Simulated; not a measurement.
# Te2MoHC: the cost of one run

Method: DFT PBE+D3(BJ), scalar-relativistic, plane waves, PAW.

8 further runs of the same task are left out: 2 that didn't finish, 6 set aside as unsound or not needed.

## Step 1: The structure to begin with

Symmetry: P-3m1, No. 164, trigonal system. Conventional cell: a = 3.444 Å, b = 3.444 Å, c = 20.355 Å, α = 90.00°, β = 90.00°, γ = 120.00°. Around Mo (site symmetry -3m) lie 6 Te at 2.74 Å. Te (site symmetry 3m) has 3 Mo at 2.74 Å in its first shell of neighbours.

Coordinates:

```
Mo Te
1.0
     3.44443    0.00000    0.00000
    -1.72221    2.98296    0.00000
     0.00000    0.00000   20.35531
Mo Te
1 2
Direct
  0.00000 0.00000 0.28875
  0.33333 0.66667 0.38100
  0.66667 0.33333 0.19651
```

This is the clean substrate in the cell of the map, relaxed beforehand with the same method.

## Step 2: Plan of the scan

Atoms count from 1 in the order of the input.

CH is moved over the surface cell; relaxed at each place: the height of the adsorbate's atoms; substrate rigid; the origin of the map has the adsorbate above Te2.

First coordinate, position of C4 along the first surface vector, from above Te2: 6 values from 0.000 to 0.833, periodic. Second coordinate, position of C4 along the second surface vector, from above Te2: 6 values from 0.000 to 0.833, periodic.

Relaxed at each point: the height of the adsorbate's atoms; substrate rigid. Points are written as (first, second).

The two vectors of the plane (Å): (3.444, 0.000, 0.000); (-1.722, 2.983, 0.000).

## Step 3: Point (0/6, 0/6) of the map's two axes

File input.yaml:

```yaml
crystal:
  lattice:
    - [3.4444289666, 0.0, 0.0]
    - [-1.7222144833, 2.9829629866, 0.0]
    - [0.0, 0.0, 20.355306688]
  atoms:
    - { symbol: Mo, position: [0.0, 0.0, 0.2887528758] }
    - { symbol: Te, position: [0.3333333333, 0.6666666667, 0.3809967989] }
    - { symbol: Te, position: [0.6666666667, 0.3333333333, 0.1965089527] }
    - { symbol: C, position: [0.3333333333, 0.6666666667, 0.4861290886], spin: 1.0 }
    - { symbol: H, position: [0.3333333333, 0.6666666667, 0.5401690506] }
basis:
  ecutwfc: 420
kpoints:
  mp_grid: { grid: [9, 9, 1] }
hamiltonian:
  xc: pbe
  pseudopotentials: { kind: paw, paw: { folder: soft_1 } }
  dispersion: d3bj
scf:
  occupations: { method: gaussian, width: 0.1 }
output:
  forces: true
  eigenvalues: true
  populations: true
magnetization:
  spin_polarized: true
relax:
  adjacent_minimum: "off"
  f_tol: 0.025
  max_steps: 16
  constraints: [{ sites: [0, 1, 2] }, { sites: [3, 4], fix: xy }]
efield:
  axis: 3
  dipole_correction: true
  ramp_width: 0.04
```

Launch:

```console
$ dft run input.yaml --threads 1 --pin off --max-ram 3072MiB --backend cpu --events-out ev --progress --plain --runs-dir out
```

Q: Estimate wall time and peak memory on 1 thread of Arm Neoverse V2, shared host.

About 2.5 min, with a peak of 0.5 GiB.
